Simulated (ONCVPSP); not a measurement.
**An ONCV potential for actinium, from input to tests**

Do these settings give a usable potential? It is generated, then checked for transferability, scattering, ghosts and hardness.

Method: ONCVPSP 4.0.1, PBE, scalar-relativistic.

### Step 1. Starting point

The settings as typed:

* element: actinium (Ac, Z = 89)
* type: optimised norm-conserving Vanderbilt (ONCV)
* frozen core: [Xe] 4f14 5d10
* valence charge: 11
* reference configuration: 6s2 6p6 6d1 7s2
* partial waves: 6s+7s: rc 2.95 bohr, ncon 4, nbas 7, qcut 3.8 1/bohr, 2 projectors; 6p: rc 2.05 bohr, ncon 4, nbas 8, qcut 4.7 1/bohr, 2 projectors, debl 2.3 Ha; 6d: rc 4.00 bohr, ncon 5, nbas 10, qcut 4.7 1/bohr, 2 projectors, debl 0.4 Ha; f scattering state at 0.03 Ha: rc 4.05 bohr, ncon 4, nbas 7, qcut 2.4 1/bohr, 3 projectors, debl 1.4 Ha
* local potential: polynomial inside 1.95 bohr (lpopt 1, dvloc0 2 Ha)
* core correction: polynomial model core, fcfact 0.45

### Step 2. Generating the potential

Ac.dat

```
# ATOM AND REFERENCE CONFIGURATION
# atsym  z   nc   nv     iexc    psfile
  Ac 89.00   13    4        4      upf
#
#   n    l    f
    1    0    2.00
    2    0    2.00
    2    1    6.00
    3    0    2.00
    3    1    6.00
    3    2   10.00
    4    0    2.00
    4    1    6.00
    4    2   10.00
    4    3   14.00
    5    0    2.00
    5    1    6.00
    5    2   10.00
    6    0    2.00
    6    1    6.00
    6    2    1.00
    7    0    2.00
#
# PSEUDOPOTENTIAL AND OPTIMIZATION
# lmax
    3
#
#   l,   rc,      ep,       ncon, nbas, qcut
    0    2.95    0.00    4    7    3.80
    1    2.05    0.00    4    8    4.70
    2    4.00    0.00    5   10    4.70
    3    4.05    0.03    4    7    2.40
#
# LOCAL POTENTIAL
# lloc, lpopt,  rc(5),   dvloc0
    4    1    1.95    2.00
#
# VANDERBILT-KLEINMAN-BYLANDER PROJECTORs
# l, nproj, debl
    0    2    3.70
    1    2    2.30
    2    2    0.40
    3    3    1.40
#
# MODEL CORE CHARGE
# icmod, fcfact, rcfact
    1    0.45    0.00
#
# LOG DERIVATIVE ANALYSIS
# epsh1, epsh2, depsh
   -3.00    5.00    0.02
#
# OUTPUT GRID
# rlmax, drl
    6.00    0.01
#
# TEST CONFIGURATIONS
# ncnf
    4
# nvcnf
#   n    l    f
    4
    6    0    2.00
    6    1    6.00
    6    2    1.00
    7    0    1.00
#
    4
    6    0    2.00
    6    1    6.00
    6    2    1.00
    7    0    0.00
#
    4
    6    0    2.00
    6    1    6.00
    6    2    0.00
    7    0    0.00
#
    4
    6    0    2.00
    6    1    6.00
    6    2    1.00
    7    0    1.50
#
```

The run is started by

```sh
$ oncvpsp.x < Ac.dat > Ac.out
```

Output in Ac.out (without the consistency checks and plot data):

```text
ONCVPSP  (Optimized Norm-Conservinng Vanderbilt PSeudopotential)
scalar-relativistic version 4.0.1

#   n    l    f        energy (Ha)
    1    0    2.00    -3.9367596E+03
    2    0    2.00    -7.2674669E+02
    2    1    6.00    -6.0996297E+02
    3    0    2.00    -1.8122699E+02
    3    1    6.00    -1.4853843E+02
    3    2   10.00    -1.1881101E+02
    4    0    2.00    -4.5031285E+01
    4    1    6.00    -3.4345182E+01
    4    2   10.00    -2.3124342E+01
    4    3   14.00    -1.1052745E+01
    5    0    2.00    -9.6571554E+00
    5    1    6.00    -6.4360339E+00
    5    2   10.00    -2.9446859E+00
    6    0    2.00    -1.4915869E+00
    6    1    6.00    -7.3944880E-01
    6    2    1.00    -8.2770368E-02
    7    0    2.00    -1.4497874E-01

Reference configufation results
  iterations    26
  all-electron total energy (Ha)   -2.57038766D+04

Begin loop to  construct optimized pseudo wave functions
and semi-local pseudopoentials for all angular momenta

Calculating optimized projector #   1

 for l=   0

    Fraction of norm inside rc  0.985646
    Optimizing pswf for qcut=   3.80 a_B^-1,  ecut=   7.22 Ha
    Residual kinetic energy error=  9.49D-06 Ha

    Energy error per electron        Cutoff
         Ha          eV             Ha
         0.01000     0.27211        1.86
         0.00100     0.02721        4.37
         0.00010     0.00272        5.96
         0.00001     0.00027        7.71

Calculating optimized projector #   2

 for l=   0

    Fraction of norm inside rc  0.148189
    Optimizing pswf for qcut=   3.80 a_B^-1,  ecut=   7.22 Ha
    Residual kinetic energy error=  5.19D-05 Ha

    Energy error per electron        Cutoff
         Ha          eV             Ha
         0.01000     0.27211        1.72
         0.00100     0.02721        4.86
         0.00010     0.00272        6.90
         0.00001     0.00027       15.65

   Wellstate for l =  1  n =  8
     eigenvalue =   1.5606
     asymptotic potential =   2.0606
     half-point radius =  4.2873

Calculating optimized projector #   1

 for l=   1

    Fraction of norm inside rc  0.588024
    Optimizing pswf for qcut=   4.70 a_B^-1,  ecut=  11.04 Ha
    Residual kinetic energy error=  5.60D-04 Ha

    Energy error per electron        Cutoff
         Ha          eV             Ha
         0.01000     0.27211        7.33
         0.00100     0.02721       10.45
         0.00010     0.00272       31.09
         0.00001     0.00027       48.76

Calculating optimized projector #   2

 for l=   1

    Fraction of norm inside rc  0.095800
    Optimizing pswf for qcut=   4.70 a_B^-1,  ecut=  11.04 Ha
    Residual kinetic energy error=  1.42D-03 Ha

    Energy error per electron        Cutoff
         Ha          eV             Ha
         0.01000     0.27211        8.28
         0.00100     0.02721       11.67
         0.00010     0.00272       25.73
         0.00001     0.00027       48.89

   Wellstate for l =  2  n =  7
     eigenvalue =   0.3172
     asymptotic potential =   0.8172
     half-point radius =  6.5904

Calculating optimized projector #   1

 for l=   2

    Fraction of norm inside rc  0.684140
    Optimizing pswf for qcut=   4.70 a_B^-1,  ecut=  11.06 Ha
    Residual kinetic energy error=  1.61D-09 Ha

    Energy error per electron        Cutoff
         Ha          eV             Ha
         0.01000     0.27211        2.68
         0.00100     0.02721        3.81
         0.00010     0.00272        4.78
         0.00001     0.00027        5.55

Calculating optimized projector #   2

 for l=   2

    Fraction of norm inside rc  0.281817
    Optimizing pswf for qcut=   4.70 a_B^-1,  ecut=  11.06 Ha
    Residual kinetic energy error=  2.41D-09 Ha

    Energy error per electron        Cutoff
         Ha          eV             Ha
         0.01000     0.27211        3.09
         0.00100     0.02721        4.13
         0.00010     0.00272        4.99
         0.00001     0.00027        5.75

WARNING wellstate: localized bound state found for n= 5 l= 3
WARNING this state with energy  0.00110515
WARNING will be used for the first projector

   Wellstate for l =  3  n =  8
     eigenvalue =   1.4011
     asymptotic potential =   1.9011
     half-point radius =  6.8448

   Wellstate for l =  3  n = 10
     eigenvalue =   2.8011
     asymptotic potential =   3.3011
     half-point radius =  7.1215

Calculating optimized projector #   1

 for l=   3

    Fraction of norm inside rc  0.897048
    Optimizing pswf for qcut=   2.40 a_B^-1,  ecut=   2.87 Ha
    Residual kinetic energy error=  1.83D-01 Ha

    Energy error per electron        Cutoff
         Ha          eV             Ha
         0.01000     0.27211       10.64
         0.00100     0.02721       13.47
         0.00010     0.00272       68.02

Calculating optimized projector #   2

 for l=   3

    Fraction of norm inside rc  0.279964
    Optimizing pswf for qcut=   2.40 a_B^-1,  ecut=   2.87 Ha
    Residual kinetic energy error=  1.09D+00 Ha

    Energy error per electron        Cutoff
         Ha          eV             Ha
         0.01000     0.27211       13.45
         0.00100     0.02721       16.58
         0.00010     0.00272       21.41
         0.00001     0.00027       30.84

Calculating optimized projector #   3

 for l=   3

    Fraction of norm inside rc  0.216763
    Optimizing pswf for qcut=   2.40 a_B^-1,  ecut=   2.87 Ha
    Residual kinetic energy error=  1.44D+00 Ha

    Energy error per electron        Cutoff
         Ha          eV             Ha
         0.01000     0.27211       13.20
         0.00100     0.02721       19.65
         0.00010     0.00272       22.81
         0.00001     0.00027       26.90

Construct Vanderbilt / Kleinmman-Bylander projectors

B matrix Hermiticity error, ll=   0
   1   2    1.1095E-04

  Orthonormal projector coefficients  2.3845E+00  6.3382E-01

B matrix Hermiticity error, ll=   1
   1   2   -2.4265E-04

  Orthonormal projector coefficients  3.5407E+00  5.0413E-01

B matrix Hermiticity error, ll=   2
   1   2    1.9885E-05

  Orthonormal projector coefficients  1.2211E+00  1.6393E-01

B matrix Hermiticity error, ll=   3
   1   2    1.0475E-04
   1   3    1.9367E-04
   2   3   -7.6753E-05

  Orthonormal projector coefficients -2.9428E+00 -2.3472E+00 -1.1159E+00

Model core correction analysis
  based on d2Exc/dn_idn_j

d2excae - all-electron derivatives

   -2.400562D-02   -1.917628D-02   -4.789448D-03   -1.539229D-03
   -1.917727D-02   -2.098924D-02   -9.448800D-03   -2.913209D-03
   -4.818085D-03   -9.648686D-03   -1.243491D-02   -8.527082D-03
   -1.586761D-03   -3.270293D-03   -9.221736D-03   -9.116365D-03

d2excps - pseudofunction derivatives with no core correction

   -4.285891D-02   -2.234715D-02   -5.568624D-03   -3.618951D-03
   -2.234851D-02   -2.370375D-02   -1.000334D-02   -3.233323D-03
   -5.597318D-03   -1.020321D-02   -1.241726D-02   -8.639357D-03
   -3.668433D-03   -3.590389D-03   -9.334090D-03   -9.340302D-03

rms 2nd derivative error    4.960437E-03

Polynomial model core charge

d2excps - pseudofunction derivatives with core correction

   -1.850739D-02   -1.626964D-02   -4.891629D-03   -1.314686D-03
   -1.627036D-02   -2.146450D-02   -9.848731D-03   -2.744384D-03
   -4.920258D-03   -1.004860D-02   -1.241831D-02   -8.561580D-03
   -1.362198D-03   -3.101421D-03   -9.256236D-03   -9.093716D-03

rms 2nd derivative error    1.729465E-03

Pseudoatom total energy  -30.053679

Diagnostic tests using Vanderbilt-Kleinman-Bylander pseudopotentials
  1 or more projectors used as specified by nproj input data

   l    rcore       rmatch      e in        delta e   norm test  slope test

   0   2.9534767   3.0431506  -1.4915869   0.0000005   1.0001225   1.0001120
   0   2.9534767   3.0431506  -0.1449787   0.0000003   1.0000185   1.0000150

   1   2.0504856   2.1127428  -0.7394488  -0.0000040   1.0000774   1.0000933
   1   2.0504856   2.1127428   1.5605512   0.0000140   1.0003541   1.0003541

   2   4.0071035   4.1287678  -0.0827704  -0.0000000   1.0000239   1.0000263
   2   4.0071035   4.1287678   0.3172296   0.0000010   1.0000839   1.0000839

   3   4.0553330   4.1784617   0.0011051  -0.0000003   1.0001149   1.0001149
   3   4.0553330   4.1784617   1.4011051   0.0000051   1.0001690   1.0001690
   3   4.0553330   4.1784617   2.8011051  -0.0000004   0.9999921   0.9999921

 Testing for bound ghosts
   n   l    E NL Schr. Eq   E Basis Diag.   E Cutoff

   1   0       -1.491586       -1.491586     21.99
   2   0       -0.144978       -0.140310     21.99

   2   1       -0.739453       -0.739255     71.86

   3   2       -0.082770       -0.082571     34.52

 Testing for highly-localized positive-energy ghosts
       l    <radius>/rc     E Basis Diag.   E Cutoff

Test configuration 0

   n   l     f        eae           eps        diff
   1   0  2.0000-3936.75964276
   2   0  2.0000 -726.74668647
   2   1  6.0000 -609.96296862
   3   0  2.0000 -181.22699204
   3   1  6.0000 -148.53842503
   3   2 10.0000 -118.81100840
   4   0  2.0000  -45.03128508
   4   1  6.0000  -34.34518221
   4   2 10.0000  -23.12434158
   4   3 14.0000  -11.05274549
   5   0  2.0000   -9.65715540
   5   1  6.0000   -6.43603385
   5   2 10.0000   -2.94468589
   6   0  2.0000   -1.49158693   -1.49158641    5.18D-07
   6   1  6.0000   -0.73944880   -0.73945276   -3.96D-06
   6   2  1.0000   -0.08277037   -0.08277039   -2.11D-08
   7   0  2.0000   -0.14497874   -0.14497840    3.43D-07

    Total energies and differences
      AE_ref= -2.57038766D+04  AE_tst= -2.57038766D+04  dif=  0.00D+00
      PS_ref= -3.00536786D+01  PS_tst= -3.00536786D+01  dif=  0.00D+00
      PSP excitation error=  0.00D+00

Test configuration 1

   n   l     f        eae           eps        diff
   1   0  2.0000-3936.97444227
   2   0  2.0000 -726.96091656
   2   1  6.0000 -610.17719622
   3   0  2.0000 -181.44124361
   3   1  6.0000 -148.75267554
   3   2 10.0000 -119.02522792
   4   0  2.0000  -45.24551349
   4   1  6.0000  -34.55939204
   4   2 10.0000  -23.33852785
   4   3 14.0000  -11.26693063
   5   0  2.0000   -9.87109469
   5   1  6.0000   -6.64983989
   5   2 10.0000   -3.15813610
   6   0  2.0000   -1.70407783   -1.70592702   -1.85D-03
   6   1  6.0000   -0.95085297   -0.95089728   -4.43D-05
   6   2  1.0000   -0.27369279   -0.27349955    1.93D-04
   7   0  1.0000   -0.31870128   -0.31890481   -2.04D-04

    Total energies and differences
      AE_ref= -2.57038766D+04  AE_tst= -2.57036466D+04  dif=  2.30D-01
      PS_ref= -3.00536786D+01  PS_tst= -2.98234959D+01  dif=  2.30D-01
      PSP excitation error= -1.48D-04

Test configuration 2

   n   l     f        eae           eps        diff
   1   0  2.0000-3937.22573634
   2   0  2.0000 -727.21147405
   2   1  6.0000 -610.42774363
   3   0  2.0000 -181.69177052
   3   1  6.0000 -149.00319744
   3   2 10.0000 -119.27572272
   4   0  2.0000  -45.49592035
   4   1  6.0000  -34.80975974
   4   2 10.0000  -23.58885545
   4   3 14.0000  -11.51725124
   5   0  2.0000  -10.12084807
   5   1  6.0000   -6.89931924
   5   2 10.0000   -3.40697541
   6   0  2.0000   -1.95050922   -1.95539556   -4.89D-03
   6   1  6.0000   -1.19388860   -1.19416390   -2.75D-04
   6   2  1.0000   -0.49092224   -0.49051963    4.03D-04

    Total energies and differences
      AE_ref= -2.57038766D+04  AE_tst= -2.57032332D+04  dif=  6.43D-01
      PS_ref= -3.00536786D+01  PS_tst= -2.94095326D+01  dif=  6.44D-01
      PSP excitation error= -6.88D-04

Test configuration 3

psatom: WARNING lschvkbb convergence error n,l,iter=   3   2   4
ea(ii),et,emin,emax -8.947798E-02 -9.842578E-02 -9.842578E-02 -9.842578E-02
run_config: WARNING for fully non-local PS atom, stg. 1
 WARNING no output for configuration 4

Test configuration 4

   n   l     f        eae           eps        diff
   1   0  2.0000-3936.86194880
   2   0  2.0000 -726.84872694
   2   1  6.0000 -610.06500875
   3   0  2.0000 -181.32904922
   3   1  6.0000 -148.64048213
   3   2 10.0000 -118.91304959
   4   0  2.0000  -45.13334167
   4   1  6.0000  -34.44723185
   4   2 10.0000  -23.22638134
   4   3 14.0000  -11.15478536
   5   0  2.0000   -9.75910907
   5   1  6.0000   -6.53793707
   5   2 10.0000   -3.04644416
   6   0  2.0000   -1.59301356   -1.59380897   -7.95D-04
   6   1  6.0000   -0.84057175   -0.84058021   -8.46D-06
   6   2  1.0000   -0.17449651   -0.17440603    9.05D-05
   7   0  1.5000   -0.22924011   -0.22931178   -7.17D-05

    Total energies and differences
      AE_ref= -2.57038766D+04  AE_tst= -2.57037834D+04  dif=  9.33D-02
      PS_ref= -3.00536786D+01  PS_tst= -2.99603522D+01  dif=  9.33D-02
      PSP excitation error= -4.51D-05
```

It took 5.7 s on 1 thread of Intel Xeon 6975P-C, shared host.

The projector energies used in the f channel were 0.001, 1.401, 2.801 Ha; the program set a typed value aside.

All-electron and pseudo partial waves u(r) = r·R(r), from the program's wave files:

| r (bohr) | 6s AE | 6s PS | 6d AE | 6d PS |
| --- | --- | --- | --- | --- |
| 0.202 | 0.1885 | 0.1861 | 0.0823 | 0.0015 |
| 0.405 | -0.1182 | 0.3642 | 0.0500 | 0.0113 |
| 0.607 | -0.5188 | 0.5230 | -0.2014 | 0.0359 |
| 0.810 | -0.0748 | 0.6549 | -0.2441 | 0.0789 |
| 1.012 | 0.4860 | 0.7502 | -0.1301 | 0.1390 |
| 1.215 | 0.8341 | 0.8038 | 0.0373 | 0.2127 |
| 1.418 | 0.9540 | 0.8131 | 0.1991 | 0.2926 |
| 1.620 | 0.9233 | 0.7811 | 0.3318 | 0.3707 |
| 1.822 | 0.8156 | 0.7149 | 0.4309 | 0.4403 |
| 2.025 | 0.6797 | 0.6243 | 0.4992 | 0.4963 |
| 2.228 | 0.5448 | 0.5215 | 0.5413 | 0.5360 |
| 2.430 | 0.4256 | 0.4187 | 0.5630 | 0.5591 |
| 2.632 | 0.3260 | 0.3250 | 0.5699 | 0.5680 |
| 2.835 | 0.2458 | 0.2458 | 0.5661 | 0.5656 |
| 3.037 | 0.1837 | 0.1837 | 0.5550 | 0.5550 |
| 3.240 | 0.1359 | 0.1359 | 0.5387 | 0.5388 |
| 3.442 | 0.1001 | 0.1001 | 0.5193 | 0.5193 |
| 3.645 | 0.0733 | 0.0732 | 0.4976 | 0.4976 |
| 3.847 | 0.0535 | 0.0535 | 0.4746 | 0.4746 |
| 4.050 | 0.0388 | 0.0388 | 0.4509 | 0.4508 |
| 4.252 | 0.0282 | 0.0282 | 0.4268 | 0.4268 |
| 4.455 | 0.0204 | 0.0203 | 0.4027 | 0.4027 |
| 4.658 | 0.0147 | 0.0147 | 0.3788 | 0.3788 |
| 4.860 | 0.0106 | 0.0106 | 0.3555 | 0.3555 |
| 5.062 | 0.0076 | 0.0076 | 0.3328 | 0.3328 |
| 5.265 | 0.0054 | 0.0054 | 0.3108 | 0.3108 |

Densities times 4π (e/bohr³); a dash where the program caps the true core:

| r (bohr) | pseudo valence | true core | model core |
| --- | --- | --- | --- |
| 0.202 | 1.915 | – | 33.44 |
| 0.607 | 1.923 | – | 27.42 |
| 1.012 | 2.223 | 19.14 | 12.49 |
| 1.418 | 2.316 | 2.291 | 2.277 |
| 1.822 | 1.637 | 0.2498 | 0.2498 |
| 2.228 | 0.8005 | 0.02689 | 0.02689 |
| 2.632 | 0.3659 | 0.002967 | 0.002967 |
| 3.037 | 0.1841 | 0.0003311 | 0.0003311 |
| 3.442 | 0.1069 | 3.769e-05 | 3.769e-05 |
| 3.847 | 0.06854 | 4.39e-06 | 4.39e-06 |
| 4.252 | 0.04585 | 5.084e-07 | 5.084e-07 |
| 4.658 | 0.03084 | 1e-07 | 1e-07 |
| 5.062 | 0.02061 | 0 | 0 |

### Step 3. Transferability, from the output's test configurations

1 test gave no usable energy difference (6s2 6p6 6d0 7s0).

Excitation and ionisation energies from 6s2 6p6 6d1 7s2, with the error of the potential.

| valence configuration | charge | ΔE all-electron (eV) | error AE − PS (meV) |
| --- | --- | --- | --- |
| 6s2 6p6 6d1 7s1 | +1 | 6.260 | -4.0 |
| 6s2 6p6 6d1 7s0 | +2 | 17.509 | -19 |
| 6s2 6p6 6d1 7s1.5 | +0.5 | 2.538 | -1.2 |

### Step 4. Scattering by logarithmic derivatives

Taken from the files of the generation run. The phase is arctan(r·R′/R) of the radial function R, unwrapped, with energies in Ha. A pole is an energy at which the radial function vanishes at the test radius. The pseudo phase is shifted by a multiple of π to meet the all-electron one at the reference energy. Levels narrower than the energy grid can be missing from the poles. The last column is the largest difference on the grid between −0.5 and +0.5 Ha.

| channel | radius (bohr) | reference (Ha) | poles AE | poles PS | window around the reference with phases within 0.05 rad (Ha) | largest difference near zero (rad) |
| --- | --- | --- | --- | --- | --- | --- |
| s | 2.99 | -0.14 | -1.43, 1.56 | -1.43, 1.50, 3.22 | below 2.1 | 0.001 |
| p | 2.08 | -0.74 | 0.75 | 0.75 | below 3.3 | 0.000 |
| d | 4.06 | -0.08 | -2.94, 0.10, 1.59, 3.95 | 0.10, 1.58, 3.44 | -2.9 to 2.2 | 0.000 |
| f | 4.10 | 0.00 | 0.04, 1.04, 2.73 | 0.04, 1.03, 2.73 | 0.0 to 0.1 | 0.307 |

Phases (rad) along the scan:

| E (Ha) | f AE | f PS | s AE | s PS |
| --- | --- | --- | --- | --- |
| -2.98 | 1.462 | 1.462 | 1.386 | 1.387 |
| -2.54 | 1.453 | 1.452 | 1.358 | 1.358 |
| -2.10 | 1.440 | 1.439 | 1.305 | 1.305 |
| -1.66 | 1.423 | 1.421 | 0.968 | 0.968 |
| -1.22 | 1.396 | 1.393 | -1.759 | -1.759 |
| -0.78 | 1.350 | 1.344 | -1.933 | -1.933 |
| -0.34 | 1.230 | 1.215 | -2.315 | -2.315 |
| 0.10 | -1.850 | -1.892 | -3.775 | -3.775 |
| 0.54 | -4.257 | -4.323 | -4.432 | -4.433 |
| 0.98 | -4.688 | -4.691 | -4.605 | -4.608 |
| 1.42 | -4.913 | -4.913 | -4.691 | -4.699 |
| 1.86 | -7.390 | -7.397 | -4.755 | -4.778 |
| 2.30 | -7.768 | -7.768 | -4.826 | -4.943 |
| 2.74 | -7.855 | -7.855 | -4.947 | -7.529 |
| 3.18 | -7.935 | -7.934 | -5.415 | -7.844 |
| 3.62 | -8.232 | -8.180 | -7.272 | -7.956 |
| 4.06 | -10.755 | -10.643 | -7.637 | -8.166 |
| 4.50 | -10.922 | -10.883 | -7.738 | -9.930 |
| 4.94 | -10.976 | -10.942 | -7.789 | -10.749 |

### Step 5. Convergence and ghost test

From the same output: the cutoffs (Ha) at which the residual kinetic energy of the hardest occupied pseudo-wave falls to 1 and 0.1 mHa per electron are 10 Ha and 31 Ha.

The program's own ghost test: no bound ghost flagged; no localised positive-energy state flagged.

Cutoff (Ha) at which the first wave of each channel reaches a given error (Ha per electron):

| error | s | p | d | f |
| --- | --- | --- | --- | --- |
| 1.0e-02 | 1.9 | 7.3 | 2.7 | 10.6 |
| 3.2e-03 | 2.7 | 8.9 | 3.3 | 11.8 |
| 1.0e-03 | 4.4 | 10.5 | 3.8 | 13.5 |
| 3.2e-04 | 5.2 | 14.8 | 4.4 | 16.6 |
| 1.0e-04 | 6.0 | 31.1 | 4.8 | 68.0 |

### Step 6. What came out

```
                                                quantity                                           value
  cutoffs for 1 and 0.1 mHa per electron, occupied waves                                 10 Ha and 31 Ha
                                            bound ghosts                                      none found
                                          GHOST(+) flags                              none at low energy
                            largest test error (AE − PS)  -19 meV, for 6s2 6p6 6d1 7s0 (1 test unsolved)
largest phase difference near zero energy, channels read                                       0.307 rad
 rms error of d²Exc/dn², without and with the model core                               4.96 and 1.73 mHa
                 projector energies reset by the program                       f: 0.001, 1.401, 2.801 Ha
```

In words: The worst unpolarised test, 6s2 6p6 6d1 7s0, is off by 19 meV on 17.5 eV; by total energies transferability rates as good where solved. Of the tests 1 gave no usable energy difference, which is a warning in itself. The potential is soft on the atom at that tolerance: the looser tolerance needs 10 Ha. The tighter tolerance needs 31 Ha, and converged work needs a cutoff nearer that. At the looser tolerance the 6p wave is the slowest; 7s needs 5 Ha. That counts occupied waves only; other projectors can need more. The program's ghost test flags no bound state. Near zero energy the largest phase difference among the channels read is 0.31 rad, in the f channel. These are tests on the free atom; a crystal test is still owed.
